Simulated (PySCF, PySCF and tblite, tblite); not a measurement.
# C5H8BrF3: telling isomers apart by computed NMR, part 3 of 4

PySCF and tblite. Atoms count from 0. Earlier steps stand in the parts before.

## 13. Shieldings, isomer B, conformer 2: revPBE/pcSseg-1 in water

The job: settings as JSON, then the geometry in Å.

```
{"job": {"xc": "revPBE", "basis": "pcSseg-1", "solvent": "water", "kind": "nmr", "pop": false}, "charge": 0, "multiplicity": 1}
C     -2.042747    -0.475114    -0.275544
C     -0.588899    -0.541106    -0.708987
Br    -0.370075     0.545150    -2.340152
C      0.376154    -0.097492     0.396217
C      0.346666     1.396481     0.710235
C      1.812522    -0.511775     0.080511
F      1.900832    -1.809776    -0.261603
F      2.378126     0.184303    -0.905923
F      2.601779    -0.358169     1.157104
H     -2.684672    -0.841778    -1.073185
H     -2.337531     0.545962    -0.046225
H     -2.197841    -1.094649     0.606071
H     -0.339310    -1.558616    -1.020921
H      0.111125    -0.666419     1.297417
H     -0.647555     1.696907     1.027928
H      1.046273     1.620314     1.512423
H      0.628154     1.977806    -0.165278
```

What it wrote:

```text
coarse grid: 68912 points
cycle   1  E = -3068.1958320759  dE = -2.498e-01  |g| = 1.238e+00  |ddm| = 3.689e+00
cycle   2  E = -3067.8788737975  dE =  3.170e-01  |g| = 1.763e+00  |ddm| = 1.499e+00
cycle   3  E = -3068.3530316983  dE = -4.742e-01  |g| = 2.976e-01  |ddm| = 1.094e+00
cycle   4  E = -3068.3651093809  dE = -1.208e-02  |g| = 9.493e-02  |ddm| = 1.970e-01
cycle   5  E = -3068.3666601115  dE = -1.551e-03  |g| = 2.423e-02  |ddm| = 8.527e-02
cycle   6  E = -3068.3667982623  dE = -1.382e-04  |g| = 4.764e-03  |ddm| = 2.504e-02
cycle   7  E = -3068.3668018141  dE = -3.552e-06  |g| = 2.316e-03  |ddm| = 5.717e-03
final grid: 146904 points
cycle   8  E = -3068.3667731822  dE =  3.266e-06  |g| = 4.394e-03  |ddm| = 5.864e-03
cycle   9  E = -3068.3667594561  dE =  1.373e-05  |g| = 8.683e-03  |ddm| = 1.096e-02
cycle  10  E = -3068.3667778001  dE = -1.834e-05  |g| = 3.618e-04  |ddm| = 7.495e-03
cycle  11  E = -3068.3667778269  dE = -2.678e-08  |g| = 3.862e-05  |ddm| = 3.081e-04
cycle  12  E = -3068.3667778272  dE = -3.006e-10  |g| = 1.812e-05  |ddm| = 5.735e-05
converged SCF energy = -3068.3667778272

GIAO shielding tensors (ppm)
atom      isotropic    diamagn.    paramagn.     s11        s22        s33       span
  0 C      155.020     245.373     -90.354    127.019    152.144    185.895     58.876
  1 C      117.136     246.409    -129.273     79.723    114.991    156.694     76.971
  2 Br    2183.782    3123.746    -939.965   1645.489   1943.339   2962.517   1317.028
  3 C      132.038     250.321    -118.282    119.535    130.164    146.415     26.880
  4 C      172.590     246.696     -74.106    163.256    169.867    184.646     21.390
  5 C       42.907     244.996    -202.089     37.819     42.166     48.736     10.917
  6 F      251.135     474.705    -223.570    159.480    256.263    337.663    178.182
  7 F      257.345     474.494    -217.148    183.667    275.336    313.033    129.366
  8 F      244.640     472.761    -228.122    155.549    240.108    338.262    182.714
  9 H       29.862      28.515       1.347     24.897     28.232     36.456     11.559
 10 H       29.899      29.804       0.095     26.288     28.769     34.642      8.354
 11 H       30.242      29.274       0.967     25.071     27.189     38.465     13.395
 12 H       26.723      31.116      -4.393     23.158     24.917     32.095      8.937
 13 H       28.996      32.281      -3.285     25.468     27.987     33.535      8.067
 14 H       30.392      30.245       0.147     25.067     29.215     36.894     11.828
 15 H       30.422      29.248       1.174     25.041     28.825     37.401     12.359
 16 H       30.014      30.216      -0.202     25.214     31.477     33.352      8.138
```

Wall time 27 s (1 thread of AMD EPYC 7B13, shared host); peak memory 1.1 GiB.

Key values: HOMO -6.63 eV, LUMO -0.93 eV; dipole 3.89 D.

## 14. Single-point energy, isomer B, conformer 2: OPBE/pcseg-1 in water

Changed since step 13:

```diff
@@ -1,2 +1,2 @@
-{"job": {"xc": "revPBE", "basis": "pcSseg-1", "solvent": "water", "kind": "nmr", "pop": false}, "charge": 0, "multiplicity": 1}
+{"job": {"xc": "OPBE", "basis": "pcseg-1", "solvent": "water", "kind": "sp"}, "charge": 0, "multiplicity": 1}
 C     -2.042747    -0.475114    -0.275544
```

What it wrote:

```text
coarse grid: 68912 points
cycle   1  E = -3069.0225999209  dE = -1.917e-01  |g| = 8.213e-01  |ddm| = 4.068e+00
cycle   2  E = -3068.7942418864  dE =  2.284e-01  |g| = 1.419e+00  |ddm| = 1.522e+00
cycle   3  E = -3069.1508855295  dE = -3.566e-01  |g| = 1.011e-01  |ddm| = 9.542e-01
cycle   4  E = -3069.1528607245  dE = -1.975e-03  |g| = 4.642e-02  |ddm| = 1.374e-01
cycle   5  E = -3069.1533439977  dE = -4.833e-04  |g| = 9.475e-03  |ddm| = 5.113e-02
cycle   6  E = -3069.1533630681  dE = -1.907e-05  |g| = 3.889e-03  |ddm| = 1.596e-02
cycle   7  E = -3069.1533666956  dE = -3.628e-06  |g| = 9.957e-04  |ddm| = 4.675e-03
final grid: 146904 points
cycle   8  E = -3069.1534335681  dE =  2.647e-07  |g| = 1.686e-03  |ddm| = 4.459e-03
cycle   9  E = -3069.1534319493  dE =  1.619e-06  |g| = 3.043e-03  |ddm| = 4.404e-03
cycle  10  E = -3069.1534342548  dE = -2.305e-06  |g| = 1.969e-04  |ddm| = 2.938e-03
cycle  11  E = -3069.1534342638  dE = -8.964e-09  |g| = 3.559e-05  |ddm| = 2.546e-04
cycle  12  E = -3069.1534342640  dE = -2.569e-10  |g| = 8.481e-06  |ddm| = 3.925e-05
converged SCF energy = -3069.1534342640
```

It took 12 s on 1 thread of AMD EPYC 7B13, shared host; peak memory 1.1 GiB.

This run: HOMO -6.78 eV, LUMO -0.94 eV; dipole 4.04 D.

## 15. Shieldings, isomer B, conformer 3: revPBE/pcSseg-1 in water

The job: settings as JSON, then the geometry in Å.

```
{"job": {"xc": "revPBE", "basis": "pcSseg-1", "solvent": "water", "kind": "nmr", "pop": false}, "charge": 0, "multiplicity": 1}
C      1.743257    -0.466100     0.374407
C      0.761825    -0.459966    -0.781166
Br     0.679122    -2.276011    -1.569881
C     -0.653694     0.026522    -0.446803
C     -0.722470     1.554964    -0.401028
C     -1.192396    -0.519374     0.874264
F     -1.026455    -1.836636     1.025641
F     -0.634348     0.059029     1.950219
F     -2.512334    -0.288976     0.973233
H      2.732550    -0.743338     0.016212
H      1.450011    -1.179422     1.141568
H      1.803336     0.523625     0.823277
H      1.141932     0.159296    -1.597404
H     -1.344339    -0.336504    -1.217373
H     -1.736873     1.874090    -0.172764
H     -0.057354     1.951573     0.362335
H     -0.438768     1.969260    -1.364649
```

What it wrote:

```text
coarse grid: 68912 points
cycle   1  E = -3068.1958007472  dE = -2.584e-01  |g| = 1.234e+00  |ddm| = 3.678e+00
cycle   2  E = -3067.8923656698  dE =  3.034e-01  |g| = 1.740e+00  |ddm| = 1.460e+00
cycle   3  E = -3068.3512286793  dE = -4.589e-01  |g| = 2.968e-01  |ddm| = 1.059e+00
cycle   4  E = -3068.3629468608  dE = -1.172e-02  |g| = 9.834e-02  |ddm| = 1.943e-01
cycle   5  E = -3068.3646634569  dE = -1.717e-03  |g| = 2.367e-02  |ddm| = 8.784e-02
cycle   6  E = -3068.3647949758  dE = -1.315e-04  |g| = 5.332e-03  |ddm| = 2.613e-02
cycle   7  E = -3068.3648007902  dE = -5.814e-06  |g| = 2.395e-03  |ddm| = 6.446e-03
final grid: 146904 points
cycle   8  E = -3068.3647045767  dE =  3.522e-06  |g| = 4.561e-03  |ddm| = 7.180e-03
cycle   9  E = -3068.3646895224  dE =  1.505e-05  |g| = 9.025e-03  |ddm| = 1.172e-02
cycle  10  E = -3068.3647095321  dE = -2.001e-05  |g| = 4.038e-04  |ddm| = 8.054e-03
cycle  11  E = -3068.3647095672  dE = -3.510e-08  |g| = 4.899e-05  |ddm| = 3.321e-04
cycle  12  E = -3068.3647095676  dE = -3.570e-10  |g| = 1.434e-05  |ddm| = 4.026e-05
converged SCF energy = -3068.3647095676

GIAO shielding tensors (ppm)
atom      isotropic    diamagn.    paramagn.     s11        s22        s33       span
  0 C      159.237     247.033     -87.796    146.444    153.027    178.239     31.796
  1 C      116.148     245.484    -129.336     77.646    115.590    155.208     77.562
  2 Br    1979.266    3123.254   -1143.988   1237.763   1735.050   2964.986   1727.223
  3 C      129.065     250.632    -121.568    118.880    125.244    143.070     24.190
  4 C      166.505     246.543     -80.038    150.644    163.195    185.676     35.032
  5 C       42.553     243.485    -200.932     38.131     42.581     46.946      8.815
  6 F      244.973     474.632    -229.660    163.186    260.180    311.552    148.366
  7 F      246.701     476.284    -229.583    162.730    263.710    313.664    150.935
  8 F      236.490     472.686    -236.196    150.182    224.624    334.663    184.481
  9 H       29.963      28.539       1.425     25.065     28.233     36.593     11.528
 10 H       29.978      30.136      -0.158     26.860     29.724     33.350      6.490
 11 H       29.850      30.392      -0.543     24.658     28.390     36.502     11.843
 12 H       27.141      30.724      -3.583     21.840     27.051     32.531     10.691
 13 H       28.587      31.339      -2.752     24.315     30.477     30.970      6.655
 14 H       30.231      28.922       1.309     24.984     28.651     37.058     12.073
 15 H       30.400      30.486      -0.086     26.440     29.426     35.334      8.894
 16 H       30.492      29.552       0.940     25.708     28.511     37.256     11.548
```

It took 28 s on 1 thread of AMD EPYC 7B13, shared host; peak memory 1.1 GiB.

In short: HOMO -6.61 eV, LUMO -1.08 eV; dipole 3.74 D.

## 16. Single-point energy, isomer B, conformer 3: OPBE/pcseg-1 in water

Changed since step 15:

```diff
@@ -1,2 +1,2 @@
-{"job": {"xc": "revPBE", "basis": "pcSseg-1", "solvent": "water", "kind": "nmr", "pop": false}, "charge": 0, "multiplicity": 1}
+{"job": {"xc": "OPBE", "basis": "pcseg-1", "solvent": "water", "kind": "sp"}, "charge": 0, "multiplicity": 1}
 C      1.743257    -0.466100     0.374407
```

What it wrote:

```text
coarse grid: 68912 points
cycle   1  E = -3069.0216294951  dE = -2.001e-01  |g| = 8.171e-01  |ddm| = 4.059e+00
cycle   2  E = -3068.8043555901  dE =  2.173e-01  |g| = 1.398e+00  |ddm| = 1.487e+00
cycle   3  E = -3069.1480113706  dE = -3.437e-01  |g| = 1.070e-01  |ddm| = 9.234e-01
cycle   4  E = -3069.1502643577  dE = -2.253e-03  |g| = 4.630e-02  |ddm| = 1.413e-01
cycle   5  E = -3069.1507429986  dE = -4.786e-04  |g| = 1.018e-02  |ddm| = 5.256e-02
cycle   6  E = -3069.1507655770  dE = -2.258e-05  |g| = 4.396e-03  |ddm| = 1.820e-02
cycle   7  E = -3069.1507704168  dE = -4.840e-06  |g| = 1.042e-03  |ddm| = 5.212e-03
final grid: 146904 points
cycle   8  E = -3069.1507782470  dE =  2.430e-07  |g| = 1.785e-03  |ddm| = 5.388e-03
cycle   9  E = -3069.1507765413  dE =  1.706e-06  |g| = 3.183e-03  |ddm| = 4.650e-03
cycle  10  E = -3069.1507790009  dE = -2.460e-06  |g| = 2.304e-04  |ddm| = 3.063e-03
cycle  11  E = -3069.1507790142  dE = -1.324e-08  |g| = 4.144e-05  |ddm| = 3.221e-04
cycle  12  E = -3069.1507790146  dE = -3.670e-10  |g| = 8.816e-06  |ddm| = 4.697e-05
converged SCF energy = -3069.1507790146
```

Wall time 12 s (1 thread of AMD EPYC 7B13, shared host); peak memory 0.94 GiB.

This run: HOMO -6.75 eV, LUMO -1.09 eV; dipole 3.87 D.

## 17. Boltzmann average, isomer B: properties at revPBE/pcSseg-1 in water

The job: settings as JSON, then the geometry in Å.

```
{"job": {"study": "conf", "smiles": "C[C@@H](Br)[C@H](C)C(F)(F)F", "search": {"seed": 6999, "n_embed": 60, "ff_keep": 14, "window": 2.5, "nmax": 3, "temps": [250, 298.15, 350], "t_ref": 298.15, "order": 0.0005}, "level": {"nmr": {"xc": "revPBE", "basis": "pcSseg-1", "solvent": "water"}, "sp": {"xc": "OPBE", "basis": "pcseg-1", "solvent": "water"}, "change": "revPBE/pcSseg-1; solvent water; energies OPBE/pcseg-1"}, "kind": "conf"}, "charge": 0, "multiplicity": 1}
C     -2.042747    -0.475114    -0.275544
C     -0.588899    -0.541106    -0.708987
Br    -0.370075     0.545150    -2.340152
C      0.376154    -0.097492     0.396217
C      0.346666     1.396481     0.710235
C      1.812522    -0.511775     0.080511
F      1.900832    -1.809776    -0.261603
F      2.378126     0.184303    -0.905923
F      2.601779    -0.358169     1.157104
H     -2.684672    -0.841778    -1.073185
H     -2.337531     0.545962    -0.046225
H     -2.197841    -1.094649     0.606071
H     -0.339310    -1.558616    -1.020921
H      0.111125    -0.666419     1.297417
H     -0.647555     1.696907     1.027928
H      1.046273     1.620314     1.512423
H      0.628154     1.977806    -0.165278
```

What it wrote:

```text
conformer  sym    E(xTB)   E(DFT)   G(298.15 K)  weight  dipole/D
    1     C1      0.000    1.699    2.011   0.0316    0.257
    2     C1      1.415    0.000    0.000   0.9426    4.041
    3     C1      1.996    1.798    2.134   0.0257    3.868

mean shielding (ppm) by class
class atoms           250 K   298.15 K      350 K
  0 C  0            155.062    155.097    155.141
  1 C  1            117.063    117.008    116.941
  2 Br 2           2178.179   2173.855   2168.549
  3 C  3            131.949     131.88    131.795
  4 C  4            172.358    172.181    171.966
  5 C  5             42.909     42.911     42.912
  6 F  6,7,8        250.759    250.544    250.282
  7 H  9,10,11       29.997     29.994      29.99
  8 H  12             26.74     26.753     26.769
  9 H  13            28.993      28.99     28.987
 10 H  14,15,16      30.275     30.275     30.274
```

Run time: 2 min. Hardware: 1 thread of AMD EPYC 7B13, shared host. This counts the runs that the step sums up.

Against the first level, at 298 K (shieldings, ppm; largest changes first):

```csv
atoms,CAM-B3LYP/pcSseg-1 in chloroform,revPBE/pcSseg-1 in water,change
Br2,2193,2174,-19
"F6, F7, F8",263.2,250.5,-12.7
C1,123.3,117.0,-6.3
C5,46.1,42.9,-3.2
C0,158.0,155.1,-2.9
C4,174.3,172.2,-2.1
C3,133.9,131.9,-2.0
H12,27.16,26.75,-0.40
H13,29.21,28.99,-0.22
"H9, H10, H11",30.03,29.99,-0.04
```

Weights: from CAM-B3LYP/pcSseg-1 in chloroform energies 1: 12 %, 2: 82 %, 3: 7 %; from OPBE/pcseg-1 in water energies 1: 3 %, 2: 94 %, 3: 3 % (with a dispersion term where the level has one and the same thermal terms, so they don't follow from the SCF energies alone). Times: 2.7 min and 2 min.

## 18. Shieldings, isomer B, conformer 1: revPBE/pcSseg-1 in water

The job: settings as JSON, then the geometry in Å.

```
{"job": {"xc": "revPBE", "basis": "pcSseg-1", "solvent": "water", "grid": 0, "kind": "nmr", "pop": false}, "charge": 0, "multiplicity": 1}
C     -1.944181     0.648934    -0.129504
C     -0.938743    -0.481513    -0.020943
Br    -1.484693    -1.911659    -1.266653
C      0.509341    -0.100516    -0.351992
C      1.476353    -1.251278    -0.067879
C      0.944739     1.111809     0.471514
F      2.269460     1.304634     0.423367
F      0.396435     2.261258     0.047332
F      0.624833     0.991541     1.769996
H     -2.954383     0.259824    -0.017512
H     -1.870439     1.146370    -1.095054
H     -1.779429     1.383156     0.656407
H     -0.982966    -0.941741     0.969273
H      0.579961     0.199231    -1.404036
H      2.490123    -0.975878    -0.347578
H      1.464484    -1.500914     0.991981
H      1.192109    -2.131229    -0.638628
```

What it wrote:

```text
final grid: 16096 points
cycle   1  E = -3068.1056508132  dE = -2.548e-01  |g| = 1.239e+00  |ddm| = 3.695e+00
cycle   2  E = -3067.8027257874  dE =  3.029e-01  |g| = 1.744e+00  |ddm| = 1.457e+00
cycle   3  E = -3068.2635532667  dE = -4.608e-01  |g| = 3.031e-01  |ddm| = 1.049e+00
cycle   4  E = -3068.2754509236  dE = -1.190e-02  |g| = 1.048e-01  |ddm| = 2.015e-01
cycle   5  E = -3068.2774187851  dE = -1.968e-03  |g| = 2.213e-02  |ddm| = 9.294e-02
cycle   6  E = -3068.2775304509  dE = -1.117e-04  |g| = 6.733e-03  |ddm| = 2.509e-02
cycle   7  E = -3068.2775407127  dE = -1.026e-05  |g| = 2.238e-03  |ddm| = 7.436e-03
cycle   8  E = -3068.2775417166  dE = -1.004e-06  |g| = 5.087e-04  |ddm| = 1.898e-03
cycle   9  E = -3068.2775417671  dE = -5.053e-08  |g| = 1.271e-04  |ddm| = 6.747e-04
cycle  10  E = -3068.2775417706  dE = -3.520e-09  |g| = 4.134e-05  |ddm| = 1.255e-04
cycle  11  E = -3068.2775417709  dE = -2.760e-10  |g| = 1.541e-05  |ddm| = 5.040e-05
converged SCF energy = -3068.2775417709

GIAO shielding tensors (ppm)
atom      isotropic    diamagn.    paramagn.     s11        s22        s33       span
  0 C      154.224     246.120     -91.896    133.649    151.580    177.443     43.794
  1 C      113.595     245.775    -132.181     73.182    119.419    148.183     75.001
  2 Br    2036.461    3123.529   -1087.068   1451.064   1688.565   2969.754   1518.689
  3 C      129.634     250.604    -120.970    113.950    123.195    151.758     37.808
  4 C      164.950     245.886     -80.935    150.305    159.688    184.858     34.553
  5 C       43.615     243.552    -199.938     36.315     46.026     48.503     12.188
  6 F      237.913     472.347    -234.434    160.130    232.723    320.885    160.755
  7 F      230.676     475.192    -244.516    148.208    230.699    313.122    164.914
  8 F      258.610     476.249    -217.639    173.466    268.777    333.586    160.121
  9 H       29.787      28.540       1.246     24.275     28.907     36.178     11.902
 10 H       29.910      29.766       0.145     26.899     28.269     34.563      7.664
 11 H       29.689      29.842      -0.153     23.953     29.482     35.634     11.681
 12 H       27.287      31.011      -3.724     23.451     26.265     32.144      8.693
 13 H       29.101      31.520      -2.418     26.576     29.513     31.215      4.638
 14 H       30.093      28.948       1.145     24.847     28.557     36.876     12.029
 15 H       30.530      29.710       0.819     27.237     28.338     36.015      8.778
 16 H       29.709      29.443       0.267     23.002     32.302     33.824     10.822
```

It took 15 s on 1 thread of AMD EPYC 7B13, shared host; peak memory 1 GiB.

This run: HOMO -6.68 eV, LUMO -1.12 eV; dipole 0.27 D.

The input is unsound on purpose (integration grid far too coarse), so these values are not to be used.

## 19. Shieldings, isomer B, conformer 2: revPBE/pcSseg-1 in water

The job: settings as JSON, then the geometry in Å.

```
{"job": {"xc": "revPBE", "basis": "pcSseg-1", "solvent": "water", "grid": 0, "kind": "nmr", "pop": false}, "charge": 0, "multiplicity": 1}
C     -2.042747    -0.475114    -0.275544
C     -0.588899    -0.541106    -0.708987
Br    -0.370075     0.545150    -2.340152
C      0.376154    -0.097492     0.396217
C      0.346666     1.396481     0.710235
C      1.812522    -0.511775     0.080511
F      1.900832    -1.809776    -0.261603
F      2.378126     0.184303    -0.905923
F      2.601779    -0.358169     1.157104
H     -2.684672    -0.841778    -1.073185
H     -2.337531     0.545962    -0.046225
H     -2.197841    -1.094649     0.606071
H     -0.339310    -1.558616    -1.020921
H      0.111125    -0.666419     1.297417
H     -0.647555     1.696907     1.027928
H      1.046273     1.620314     1.512423
H      0.628154     1.977806    -0.165278
```

What it wrote:

```text
final grid: 16096 points
cycle   1  E = -3068.1057346314  dE = -2.523e-01  |g| = 1.241e+00  |ddm| = 3.693e+00
cycle   2  E = -3067.7850626285  dE =  3.207e-01  |g| = 1.768e+00  |ddm| = 1.503e+00
cycle   3  E = -3068.2649380412  dE = -4.799e-01  |g| = 2.956e-01  |ddm| = 1.096e+00
cycle   4  E = -3068.2769240383  dE = -1.199e-02  |g| = 9.510e-02  |ddm| = 1.956e-01
cycle   5  E = -3068.2784848009  dE = -1.561e-03  |g| = 2.434e-02  |ddm| = 8.378e-02
cycle   6  E = -3068.2786230140  dE = -1.382e-04  |g| = 4.471e-03  |ddm| = 2.436e-02
cycle   7  E = -3068.2786257884  dE = -2.774e-06  |g| = 2.268e-03  |ddm| = 5.402e-03
cycle   8  E = -3068.2786269254  dE = -1.137e-06  |g| = 5.441e-04  |ddm| = 2.084e-03
cycle   9  E = -3068.2786269880  dE = -6.268e-08  |g| = 1.063e-04  |ddm| = 7.014e-04
cycle  10  E = -3068.2786269906  dE = -2.555e-09  |g| = 3.681e-05  |ddm| = 1.338e-04
cycle  11  E = -3068.2786269908  dE = -2.301e-10  |g| = 1.418e-05  |ddm| = 3.888e-05
converged SCF energy = -3068.2786269908

GIAO shielding tensors (ppm)
atom      isotropic    diamagn.    paramagn.     s11        s22        s33       span
  0 C      155.468     245.787     -90.318    127.436    152.508    186.460     59.024
  1 C      117.090     246.535    -129.445     79.498    114.879    156.894     77.396
  2 Br    2181.512    3123.809    -942.297   1640.529   1940.691   2963.315   1322.787
  3 C      132.395     250.454    -118.059    119.893    130.424    146.869     26.976
  4 C      172.845     246.945     -74.100    163.551    170.044    184.940     21.389
  5 C       43.270     245.003    -201.733     38.238     42.540     49.033     10.795
  6 F      251.115     474.665    -223.550    159.417    255.971    337.958    178.541
  7 F      257.440     474.469    -217.029    183.642    275.334    313.345    129.703
  8 F      244.692     472.738    -228.046    155.522    239.910    338.644    183.122
  9 H       29.830      28.481       1.349     24.864     28.198     36.426     11.562
 10 H       29.863      29.796       0.066     26.249     28.738     34.601      8.352
 11 H       30.202      29.254       0.948     25.039     27.148     38.418     13.379
 12 H       26.674      31.046      -4.372     23.109     24.878     32.035      8.926
 13 H       28.950      32.194      -3.244     25.420     27.938     33.493      8.073
 14 H       30.350      30.227       0.123     25.031     29.177     36.841     11.811
 15 H       30.397      29.232       1.164     25.011     28.800     37.380     12.370
 16 H       29.979      30.199      -0.221     25.189     31.451     33.296      8.107
```

Wall time 15 s (1 thread of AMD EPYC 7B13, shared host); peak memory 1.1 GiB.

This run: HOMO -6.63 eV, LUMO -0.94 eV; dipole 3.92 D.

The input is unsound on purpose (integration grid far too coarse), so these values are not to be used.

[end of part 3 of 4]
